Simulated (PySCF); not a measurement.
# C3H3F2GeN: core binding energies at several levels of theory, part 4 of 4

PySCF 2.14.0. Atoms count from 0. The steps go on from the part before.

## 9. X-ray photoelectron lines: SCAN, X2C

Job settings and geometry (Å):

```
{"job": {"kind": "xps", "basis": "def2-TZVP"}, "charge": 0, "multiplicity": 1}
N      3.601161    -0.475462     0.071797
C      2.475843    -0.270145     0.253415
C      1.076253    -0.025136     0.461615
F      0.804477     0.443909     1.675346
C      0.130315    -0.235724    -0.457041
Ge    -1.748997     0.123791    -0.150714
F     -2.057462     1.693016    -0.845422
H      0.462101    -0.619438    -1.425303
H     -2.603607    -0.872729    -0.941586
H     -2.089401     0.216981     1.337048
```

Level: delta-SCF UKS SCAN, def2-TZVP on the ionised atom, pcseg-1 elsewhere, spin-free X2C.

The program printed:

```text
ground state, core basis on atom 0 (N), 143 functions
  cycle   1  E = -2464.44506619  |g| = 7.84e-01
  cycle   2  E = -2463.87016704  |g| = 1.87e+00
  cycle   3  E = -2464.54359360  |g| = 3.04e-01
  cycle   4  E = -2464.56018583  |g| = 1.47e-01
  cycle   5  E = -2464.56454217  |g| = 5.99e-02
  cycle   6  E = -2464.56526439  |g| = 1.41e-02
  cycle   7  E = -2464.56529617  |g| = 4.16e-03
  cycle   8  E = -2464.56530247  |g| = 1.82e-03
  cycle   9  E = -2464.56529864  |g| = 9.06e-04
  cycle  10  E = -2464.56529940  |g| = 2.15e-04
  E(ground) = -2464.69515394 Eh
hole in N 1s of atom 0
  cycle   1  E = -2448.93944453  |g| = 1.79e+00
  cycle   2  E = -2444.47876419  |g| = 2.85e+00
  cycle   3  E = -2448.80435919  |g| = 1.26e+00
  cycle   4  E = -2449.34886655  |g| = 8.14e-01
  cycle   5  E = -2449.57691607  |g| = 3.51e-01
  cycle   6  E = -2449.61597778  |g| = 1.40e-01
  cycle   7  E = -2449.62783147  |g| = 6.90e-02
  cycle   8  E = -2449.63027407  |g| = 2.23e-02
  cycle   9  E = -2449.63060996  |g| = 1.65e-02
  cycle  10  E = -2449.63075875  |g| = 6.55e-03
  cycle  11  E = -2449.63085207  |g| = 4.64e-03
  cycle  12  E = -2449.63088873  |g| = 2.83e-03
  cycle  13  E = -2449.63089959  |g| = 1.45e-03
  cycle  14  E = -2449.63090246  |g| = 9.52e-04
  cycle  15  E = -2449.63090483  |g| = 4.94e-04
  E(ion) = -2449.76138255 Eh   <S^2> = 0.8278   hole on atom = 1.000   binding energy = 406.369 eV
ground state, core basis on atom 1 (C), 143 functions
  cycle   1  E = -2464.55705269  |g| = 2.18e-02
  cycle   2  E = -2464.55645033  |g| = 5.41e-02
  cycle   3  E = -2464.55714032  |g| = 1.02e-02
  cycle   4  E = -2464.55716445  |g| = 3.73e-03
  cycle   5  E = -2464.55716806  |g| = 1.80e-03
  cycle   6  E = -2464.55716686  |g| = 5.72e-04
  cycle   7  E = -2464.55716682  |g| = 2.03e-04
  E(ground) = -2464.69059487 Eh
hole in C 1s of atom 1
  cycle   1  E = -2453.24156791  |g| = 1.46e+00
  cycle   2  E = -2445.41670448  |g| = 3.23e+00
  cycle   3  E = -2452.55380577  |g| = 1.51e+00
  cycle   4  E = -2453.58827086  |g| = 6.55e-01
  cycle   5  E = -2453.61878968  |g| = 5.69e-01
  cycle   6  E = -2453.71141260  |g| = 3.01e-01
  cycle   7  E = -2453.77270076  |g| = 5.83e-02
  cycle   8  E = -2453.77377080  |g| = 3.97e-02
  cycle   9  E = -2453.77468739  |g| = 1.59e-02
  cycle  10  E = -2453.77487335  |g| = 6.67e-03
  cycle  11  E = -2453.77496101  |g| = 5.20e-03
  cycle  12  E = -2453.77504776  |g| = 4.33e-03
  cycle  13  E = -2453.77512275  |g| = 2.81e-03
  cycle  14  E = -2453.77515761  |g| = 1.99e-03
  cycle  15  E = -2453.77517856  |g| = 1.24e-03
  cycle  16  E = -2453.77518595  |g| = 7.22e-04
  cycle  17  E = -2453.77519083  |g| = 4.05e-04
  E(ion) = -2453.90699415 Eh   <S^2> = 0.8398   hole on atom = 1.000   binding energy = 293.437 eV
ground state, core basis on atom 2 (C), 143 functions
  cycle   1  E = -2464.55889115  |g| = 3.71e-02
  cycle   2  E = -2464.55655611  |g| = 1.06e-01
  cycle   3  E = -2464.55916488  |g| = 9.58e-03
  cycle   4  E = -2464.55918283  |g| = 5.58e-03
  cycle   5  E = -2464.55918686  |g| = 1.16e-03
  cycle   6  E = -2464.55918452  |g| = 7.38e-04
  cycle   7  E = -2464.55918827  |g| = 1.18e-04
  E(ground) = -2464.69124022 Eh
hole in C 1s of atom 2
  cycle   1  E = -2453.15172207  |g| = 1.48e+00
  cycle   2  E = -2445.23923551  |g| = 3.75e+00
  cycle   3  E = -2453.07424562  |g| = 1.26e+00
  cycle   4  E = -2453.58355211  |g| = 5.10e-01
  cycle   5  E = -2453.56754201  |g| = 5.43e-01
  cycle   6  E = -2453.70152279  |g| = 1.22e-01
  cycle   7  E = -2453.70747649  |g| = 4.58e-02
  cycle   8  E = -2453.70838866  |g| = 2.20e-02
  cycle   9  E = -2453.70869258  |g| = 1.26e-02
  cycle  10  E = -2453.70881608  |g| = 6.96e-03
  cycle  11  E = -2453.70890960  |g| = 4.80e-03
  cycle  12  E = -2453.70899373  |g| = 2.89e-03
  cycle  13  E = -2453.70902788  |g| = 1.52e-03
  cycle  14  E = -2453.70903332  |g| = 7.07e-04
  cycle  15  E = -2453.70903473  |g| = 3.45e-04
  E(ion) = -2453.84096213 Eh   <S^2> = 0.8313   hole on atom = 1.000   binding energy = 295.251 eV
ground state, core basis on atom 3 (F), 143 functions
  cycle   1  E = -2464.59133278  |g| = 6.10e-02
  cycle   2  E = -2464.58937025  |g| = 1.15e-01
  cycle   3  E = -2464.59172937  |g| = 1.91e-02
  cycle   4  E = -2464.59180789  |g| = 1.06e-02
  cycle   5  E = -2464.59183094  |g| = 2.81e-03
  cycle   6  E = -2464.59183166  |g| = 1.27e-03
  cycle   7  E = -2464.59183377  |g| = 2.22e-04
  E(ground) = -2464.72470811 Eh
hole in F 1s of atom 3
  cycle   1  E = -2438.17206754  |g| = 2.46e+00
  cycle   2  E = -2436.78995365  |g| = 2.42e+00
  cycle   3  E = -2438.01355382  |g| = 1.38e+00
  cycle   4  E = -2438.84067707  |g| = 6.75e-01
  cycle   5  E = -2438.90416402  |g| = 5.53e-01
  cycle   6  E = -2439.04087808  |g| = 1.09e-01
  cycle   7  E = -2439.04496567  |g| = 6.00e-02
  cycle   8  E = -2439.04701248  |g| = 1.82e-02
  cycle   9  E = -2439.04713210  |g| = 6.75e-03
  cycle  10  E = -2439.04715612  |g| = 1.43e-03
  cycle  11  E = -2439.04715954  |g| = 9.87e-04
  cycle  12  E = -2439.04716036  |g| = 8.20e-04
  cycle  13  E = -2439.04716713  |g| = 6.31e-04
  cycle  14  E = -2439.04717053  |g| = 4.32e-04
  E(ion) = -2439.18715786 Eh   <S^2> = 0.7583   hole on atom = 1.000   binding energy = 694.912 eV
ground state, core basis on atom 4 (C), 143 functions
  cycle   1  E = -2464.55371658  |g| = 8.45e-02
  cycle   2  E = -2464.55128852  |g| = 1.49e-01
  cycle   3  E = -2464.55474498  |g| = 1.42e-02
  cycle   4  E = -2464.55478814  |g| = 6.14e-03
  cycle   5  E = -2464.55479828  |g| = 2.65e-03
  cycle   6  E = -2464.55479811  |g| = 1.30e-03
  cycle   7  E = -2464.55479858  |g| = 2.46e-04
  E(ground) = -2464.68700474 Eh
hole in C 1s of atom 4
  cycle   1  E = -2453.25439371  |g| = 1.48e+00
  cycle   2  E = -2451.95917615  |g| = 1.98e+00
  cycle   3  E = -2453.47503508  |g| = 8.52e-01
  cycle   4  E = -2453.64575705  |g| = 6.25e-01
  cycle   5  E = -2453.80049692  |g| = 2.55e-01
  cycle   6  E = -2453.82704010  |g| = 9.56e-02
  cycle   7  E = -2453.83045700  |g| = 1.86e-02
  cycle   8  E = -2453.83065428  |g| = 7.85e-03
  cycle   9  E = -2453.83070675  |g| = 5.23e-03
  cycle  10  E = -2453.83073542  |g| = 2.76e-03
  cycle  11  E = -2453.83074821  |g| = 2.45e-03
  cycle  12  E = -2453.83075407  |g| = 1.01e-03
  cycle  13  E = -2453.83075485  |g| = 3.20e-04
  E(ion) = -2453.96251468 Eh   <S^2> = 0.7946   hole on atom = 1.000   binding energy = 291.828 eV
ground state, core basis on atom 6 (F), 143 functions
  cycle   1  E = -2464.59059493  |g| = 6.83e-02
  cycle   2  E = -2464.58883681  |g| = 1.19e-01
  cycle   3  E = -2464.59108064  |g| = 1.77e-02
  cycle   4  E = -2464.59112801  |g| = 9.28e-03
  cycle   5  E = -2464.59114309  |g| = 3.14e-03
  cycle   6  E = -2464.59114808  |g| = 1.22e-03
  cycle   7  E = -2464.59114609  |g| = 2.85e-04
  E(ground) = -2464.72377744 Eh
hole in F 1s of atom 6
  cycle   1  E = -2438.26028132  |g| = 2.46e+00
  cycle   2  E = -2437.99456532  |g| = 1.93e+00
  cycle   3  E = -2438.98196483  |g| = 5.44e-01
  cycle   4  E = -2438.99837325  |g| = 5.04e-01
  cycle   5  E = -2439.11231953  |g| = 2.55e-01
  cycle   6  E = -2439.14154094  |g| = 7.57e-02
  cycle   7  E = -2439.14402852  |g| = 3.81e-02
  cycle   8  E = -2439.14479482  |g| = 7.87e-03
  cycle   9  E = -2439.14481778  |g| = 4.15e-03
  cycle  10  E = -2439.14482101  |g| = 1.20e-03
  cycle  11  E = -2439.14482103  |g| = 4.22e-04
  E(ion) = -2439.28487265 Eh   <S^2> = 0.7563   hole on atom = 1.000   binding energy = 692.228 eV
```

Run time: 44 s. Hardware: 1 thread of Arm Neoverse V1, shared host; peak memory 0.53 GiB.

The holes in one table. −ε is the ground-state orbital energy:

| hole | stands for | environment | ΔSCF (eV) | −ε (eV) | ⟨S²⟩ |
| --- | --- | --- | --- | --- | --- |
| N1s on N0 | N0 | nitrile nitrogen | 406.37 | 387.0 | 0.828 |
| C1s on C1 | C1 | nitrile carbon | 293.44 | 275.5 | 0.840 |
| C1s on C2 | C2 | fully substituted alkene carbon bonded to F | 295.25 | 278.0 | 0.831 |
| F1s on F3 | F3 | vinylic fluorine | 694.91 | 668.6 | 0.758 |
| C1s on C4 | C4 | alkene CH | 291.83 | 275.1 | 0.795 |
| F1s on F6 | F6 | fluorine bonded to Ge | 692.23 | 666.1 | 0.756 |

## 10. Core-electron binding energies: SCAN, non-relativistic

The job, as its differences from that of step 9:

```diff
@@ -1,2 +1,2 @@
-{"job": {"kind": "xps", "basis": "def2-TZVP"}, "charge": 0, "multiplicity": 1}
+{"job": {"kind": "xps", "x2c": false}, "charge": 0, "multiplicity": 1}
 N      3.601161    -0.475462     0.071797
```

With the program's defaults for keys left out, this is: delta-SCF UKS SCAN, pcX-2 on the ionised atom, pcseg-1 elsewhere, non-relativistic.

The program printed:

```text
ground state, core basis on atom 0 (N), 157 functions
  cycle   1  E = -2446.97827989  |g| = 7.97e-01
  cycle   2  E = -2446.41401356  |g| = 1.86e+00
  cycle   3  E = -2447.07804803  |g| = 3.23e-01
  cycle   4  E = -2447.09666946  |g| = 1.55e-01
  cycle   5  E = -2447.10150330  |g| = 6.15e-02
  cycle   6  E = -2447.10226399  |g| = 1.48e-02
  cycle   7  E = -2447.10229043  |g| = 5.47e-03
  cycle   8  E = -2447.10229607  |g| = 2.40e-03
  cycle   9  E = -2447.10230193  |g| = 1.01e-03
  cycle  10  E = -2447.10229926  |g| = 2.33e-04
  E(ground) = -2447.22998575 Eh
hole in N 1s of atom 0
  cycle   1  E = -2431.48234856  |g| = 1.84e+00
  cycle   2  E = -2427.14272353  |g| = 2.98e+00
  cycle   3  E = -2431.43901032  |g| = 1.21e+00
  cycle   4  E = -2431.92252217  |g| = 8.16e-01
  cycle   5  E = -2432.14896578  |g| = 3.30e-01
  cycle   6  E = -2432.18544268  |g| = 1.22e-01
  cycle   7  E = -2432.19371433  |g| = 6.26e-02
  cycle   8  E = -2432.19570071  |g| = 2.16e-02
  cycle   9  E = -2432.19604852  |g| = 1.35e-02
  cycle  10  E = -2432.19615202  |g| = 6.41e-03
  cycle  11  E = -2432.19622746  |g| = 4.34e-03
  cycle  12  E = -2432.19626273  |g| = 2.56e-03
  cycle  13  E = -2432.19626898  |g| = 1.39e-03
  cycle  14  E = -2432.19627038  |g| = 8.77e-04
  cycle  15  E = -2432.19627418  |g| = 4.87e-04
  E(ion) = -2432.32474120 Eh   <S^2> = 0.8307   hole on atom = 1.000   binding energy = 405.592 eV
ground state, core basis on atom 1 (C), 157 functions
  cycle   1  E = -2447.09404308  |g| = 4.06e-02
  cycle   2  E = -2447.09385072  |g| = 3.27e-02
  cycle   3  E = -2447.09370725  |g| = 4.02e-02
  cycle   4  E = -2447.09408417  |g| = 1.09e-02
  cycle   5  E = -2447.09411276  |g| = 2.46e-03
  cycle   6  E = -2447.09411411  |g| = 5.50e-04
  cycle   7  E = -2447.09411272  |g| = 2.20e-04
  E(ground) = -2447.22534803 Eh
hole in C 1s of atom 1
  cycle   1  E = -2435.78006066  |g| = 1.50e+00
  cycle   2  E = -2427.93305288  |g| = 3.36e+00
  cycle   3  E = -2435.13976389  |g| = 1.50e+00
  cycle   4  E = -2436.14246431  |g| = 6.67e-01
  cycle   5  E = -2436.17699095  |g| = 5.72e-01
  cycle   6  E = -2436.26914399  |g| = 2.96e-01
  cycle   7  E = -2436.32799106  |g| = 5.85e-02
  cycle   8  E = -2436.32887837  |g| = 4.25e-02
  cycle   9  E = -2436.32991157  |g| = 1.63e-02
  cycle  10  E = -2436.33010423  |g| = 7.21e-03
  cycle  11  E = -2436.33021323  |g| = 5.50e-03
  cycle  12  E = -2436.33030946  |g| = 4.62e-03
  cycle  13  E = -2436.33039064  |g| = 2.96e-03
  cycle  14  E = -2436.33042695  |g| = 1.97e-03
  cycle  15  E = -2436.33044652  |g| = 1.25e-03
  cycle  16  E = -2436.33045699  |g| = 7.10e-04
  cycle  17  E = -2436.33045960  |g| = 4.01e-04
  E(ion) = -2436.46044690 Eh   <S^2> = 0.8494   hole on atom = 1.000   binding energy = 292.928 eV
ground state, core basis on atom 2 (C), 157 functions
  cycle   1  E = -2447.09580898  |g| = 4.72e-02
  cycle   2  E = -2447.09446557  |g| = 8.10e-02
  cycle   3  E = -2447.09572514  |g| = 3.36e-02
  cycle   4  E = -2447.09597826  |g| = 8.40e-03
  cycle   5  E = -2447.09599384  |g| = 1.57e-03
  cycle   6  E = -2447.09599246  |g| = 8.02e-04
  cycle   7  E = -2447.09599369  |g| = 1.65e-04
  E(ground) = -2447.22592326 Eh
hole in C 1s of atom 2
  cycle   1  E = -2435.68888895  |g| = 1.51e+00
  cycle   2  E = -2427.73842297  |g| = 3.90e+00
  cycle   3  E = -2435.64484908  |g| = 1.26e+00
  cycle   4  E = -2436.12952055  |g| = 5.37e-01
  cycle   5  E = -2436.12462180  |g| = 5.37e-01
  cycle   6  E = -2436.25621119  |g| = 1.08e-01
  cycle   7  E = -2436.26077399  |g| = 4.69e-02
  cycle   8  E = -2436.26169282  |g| = 2.29e-02
  cycle   9  E = -2436.26201282  |g| = 1.20e-02
  cycle  10  E = -2436.26212498  |g| = 6.77e-03
  cycle  11  E = -2436.26220732  |g| = 4.40e-03
  cycle  12  E = -2436.26228223  |g| = 2.61e-03
  cycle  13  E = -2436.26230864  |g| = 1.48e-03
  cycle  14  E = -2436.26231313  |g| = 6.12e-04
  cycle  15  E = -2436.26231395  |g| = 2.65e-04
  E(ion) = -2436.39254562 Eh   <S^2> = 0.8335   hole on atom = 1.000   binding energy = 294.791 eV
ground state, core basis on atom 3 (F), 157 functions
  cycle   1  E = -2447.12917166  |g| = 6.71e-02
  cycle   2  E = -2447.12797279  |g| = 9.02e-02
  cycle   3  E = -2447.12923826  |g| = 3.29e-02
  cycle   4  E = -2447.12941238  |g| = 1.66e-02
  cycle   5  E = -2447.12948053  |g| = 2.28e-03
  cycle   6  E = -2447.12947852  |g| = 1.54e-03
  cycle   7  E = -2447.12948031  |g| = 2.73e-04
  E(ground) = -2447.26085768 Eh
hole in F 1s of atom 3
  cycle   1  E = -2420.73525157  |g| = 2.58e+00
  cycle   2  E = -2419.38690257  |g| = 2.64e+00
  cycle   3  E = -2420.70896288  |g| = 1.32e+00
  cycle   4  E = -2421.38668971  |g| = 7.37e-01
  cycle   5  E = -2421.50818167  |g| = 5.20e-01
  cycle   6  E = -2421.62788242  |g| = 1.11e-01
  cycle   7  E = -2421.63212654  |g| = 6.23e-02
  cycle   8  E = -2421.63433166  |g| = 1.90e-02
  cycle   9  E = -2421.63446789  |g| = 6.58e-03
  cycle  10  E = -2421.63448901  |g| = 1.48e-03
  cycle  11  E = -2421.63449590  |g| = 1.00e-03
  cycle  12  E = -2421.63449904  |g| = 8.11e-04
  cycle  13  E = -2421.63450279  |g| = 6.16e-04
  cycle  14  E = -2421.63450667  |g| = 4.04e-04
  E(ion) = -2421.77278972 Eh   <S^2> = 0.7588   hole on atom = 1.000   binding energy = 693.566 eV
ground state, core basis on atom 4 (C), 157 functions
  cycle   1  E = -2447.08991648  |g| = 9.41e-02
  cycle   2  E = -2447.08735224  |g| = 1.52e-01
  cycle   3  E = -2447.09096460  |g| = 1.92e-02
  cycle   4  E = -2447.09093007  |g| = 2.10e-02
  cycle   5  E = -2447.09104828  |g| = 4.53e-03
  cycle   6  E = -2447.09104915  |g| = 1.84e-03
  cycle   7  E = -2447.09105059  |g| = 2.56e-04
  E(ground) = -2447.22097080 Eh
hole in C 1s of atom 4
  cycle   1  E = -2435.79451115  |g| = 1.51e+00
  cycle   2  E = -2434.45824496  |g| = 2.14e+00
  cycle   3  E = -2436.10185572  |g| = 7.75e-01
  cycle   4  E = -2436.15705256  |g| = 6.90e-01
  cycle   5  E = -2436.36319663  |g| = 2.35e-01
  cycle   6  E = -2436.38513313  |g| = 8.83e-02
  cycle   7  E = -2436.38775462  |g| = 2.24e-02
  cycle   8  E = -2436.38802845  |g| = 7.88e-03
  cycle   9  E = -2436.38807431  |g| = 5.39e-03
  cycle  10  E = -2436.38810081  |g| = 2.61e-03
  cycle  11  E = -2436.38810967  |g| = 2.28e-03
  cycle  12  E = -2436.38811658  |g| = 9.85e-04
  cycle  13  E = -2436.38811718  |g| = 2.97e-04
  E(ion) = -2436.51784415 Eh   <S^2> = 0.7963   hole on atom = 1.000   binding energy = 291.247 eV
ground state, core basis on atom 6 (F), 157 functions
  cycle   1  E = -2447.12866690  |g| = 7.04e-02
  cycle   2  E = -2447.12767935  |g| = 9.17e-02
  cycle   3  E = -2447.12887525  |g| = 3.00e-02
  cycle   4  E = -2447.12899600  |g| = 1.05e-02
  cycle   5  E = -2447.12902162  |g| = 4.12e-03
  cycle   6  E = -2447.12902951  |g| = 1.17e-03
  cycle   7  E = -2447.12902567  |g| = 4.21e-04
  E(ground) = -2447.26018298 Eh
hole in F 1s of atom 6
  cycle   1  E = -2420.82430623  |g| = 2.58e+00
  cycle   2  E = -2420.54477430  |g| = 2.21e+00
  cycle   3  E = -2421.60512671  |g| = 4.86e-01
  cycle   4  E = -2421.57157681  |g| = 5.22e-01
  cycle   5  E = -2421.70502068  |g| = 2.39e-01
  cycle   6  E = -2421.73069917  |g| = 6.89e-02
  cycle   7  E = -2421.73262128  |g| = 4.01e-02
  cycle   8  E = -2421.73348196  |g| = 7.70e-03
  cycle   9  E = -2421.73350130  |g| = 4.15e-03
  cycle  10  E = -2421.73350611  |g| = 1.14e-03
  cycle  11  E = -2421.73350922  |g| = 4.08e-04
  E(ion) = -2421.87179475 Eh   <S^2> = 0.7570   hole on atom = 1.000   binding energy = 690.853 eV
```

Run time: 45 s. Hardware: 1 thread of Arm Neoverse V1, shared host; peak memory 0.53 GiB.

Binding energies by hole, beside the orbital energy of the ground state; the difference holds orbital relaxation and, for a density functional, its self-interaction error:

| hole | stands for | environment | ΔSCF (eV) | −ε (eV) | ⟨S²⟩ |
| --- | --- | --- | --- | --- | --- |
| N1s on N0 | N0 | nitrile nitrogen | 405.59 | 386.9 | 0.831 |
| C1s on C1 | C1 | nitrile carbon | 292.93 | 275.5 | 0.849 |
| C1s on C2 | C2 | fully substituted alkene carbon bonded to F | 294.79 | 278.1 | 0.834 |
| F1s on F3 | F3 | vinylic fluorine | 693.57 | 667.9 | 0.759 |
| C1s on C4 | C4 | alkene CH | 291.25 | 275.1 | 0.796 |
| F1s on F6 | F6 | fluorine bonded to Ge | 690.85 | 665.4 | 0.757 |

## 11. Summary of results

What follows sums up all 4 parts.

```
                                          quantity                                            value
                                       point group                                               C1
              rotational constants (main isotopes)                             4.94, 0.78, 0.75 GHz
                  C1s binding energies, SCAN/pcX-2               C2 294.88, C1 293.03, C4 291.36 eV
                  F1s binding energies, SCAN/pcX-2                          F3 694.20, F6 691.46 eV
                  N1s binding energies, SCAN/pcX-2                                     N0 405.80 eV
                 C1s binding energies, B3LYP/pcX-2               C2 294.94, C1 293.22, C4 291.44 eV
                 F1s binding energies, B3LYP/pcX-2                          F3 693.87, F6 691.17 eV
                 N1s binding energies, B3LYP/pcX-2                                     N0 405.89 eV
                  C1s binding energies, PBE0/pcX-2               C2 294.44, C1 292.67, C4 290.96 eV
                  F1s binding energies, PBE0/pcX-2                          F3 693.33, F6 690.55 eV
                  N1s binding energies, PBE0/pcX-2                                     N0 405.40 eV
                   C1s binding energies, PBE/pcX-2               C2 293.83, C1 292.04, C4 290.45 eV
                   F1s binding energies, PBE/pcX-2                          F3 692.99, F6 690.30 eV
                   N1s binding energies, PBE/pcX-2                                     N0 404.88 eV
                  C1s binding energies, SCAN/pcX-1               C2 294.93, C1 293.09, C4 291.40 eV
                  F1s binding energies, SCAN/pcX-1                          F3 694.38, F6 691.65 eV
                  N1s binding energies, SCAN/pcX-1                                     N0 405.86 eV
              C1s binding energies, SCAN/def2-TZVP               C2 295.25, C1 293.44, C4 291.83 eV
              F1s binding energies, SCAN/def2-TZVP                          F3 694.91, F6 692.23 eV
              N1s binding energies, SCAN/def2-TZVP                                     N0 406.37 eV
C1s binding energies, SCAN/pcX-2, non-relativistic               C2 294.79, C1 292.93, C4 291.25 eV
F1s binding energies, SCAN/pcX-2, non-relativistic                          F3 693.57, F6 690.85 eV
N1s binding energies, SCAN/pcX-2, non-relativistic                                     N0 405.59 eV
                     property runs in this session  8, of which 1 failed and 0 gave unsound results
```

In words: Single values in the summary come from the first sound run of each kind (SCAN/pcX-2), which need not be the best level. The start of the PBE0/def2-SVP relaxation was shaken at random by about 0.01 Å, so part of the energy gained, and of the first lengths quoted, undoes that. The optimisation took 6 steps and gained 0.109 eV; among the close pairs (by a distance rule), Ge5–H8 changed most, from 1.486 to 1.533 Å. At SCAN/pcX-2: The C1s levels kept as sound span 3.52 eV, from C4 (alkene CH) up to C2 (fully substituted alkene carbon bonded to F). At PBE/pcX-2: The F1s levels kept as sound span 2.69 eV, from F6 (fluorine bonded to Ge) up to F3 (vinylic fluorine). At SCAN/def2-TZVP: The F1s levels kept as sound span 2.68 eV, from F6 (fluorine bonded to Ge) up to F3 (vinylic fluorine). At SCAN/pcX-2, non-relativistic: The C1s levels kept as sound span 3.54 eV, from C4 (alkene CH) up to C2 (fully substituted alkene carbon bonded to F). The F1s levels kept as sound span 2.71 eV, from F6 (fluorine bonded to Ge) up to F3 (vinylic fluorine).
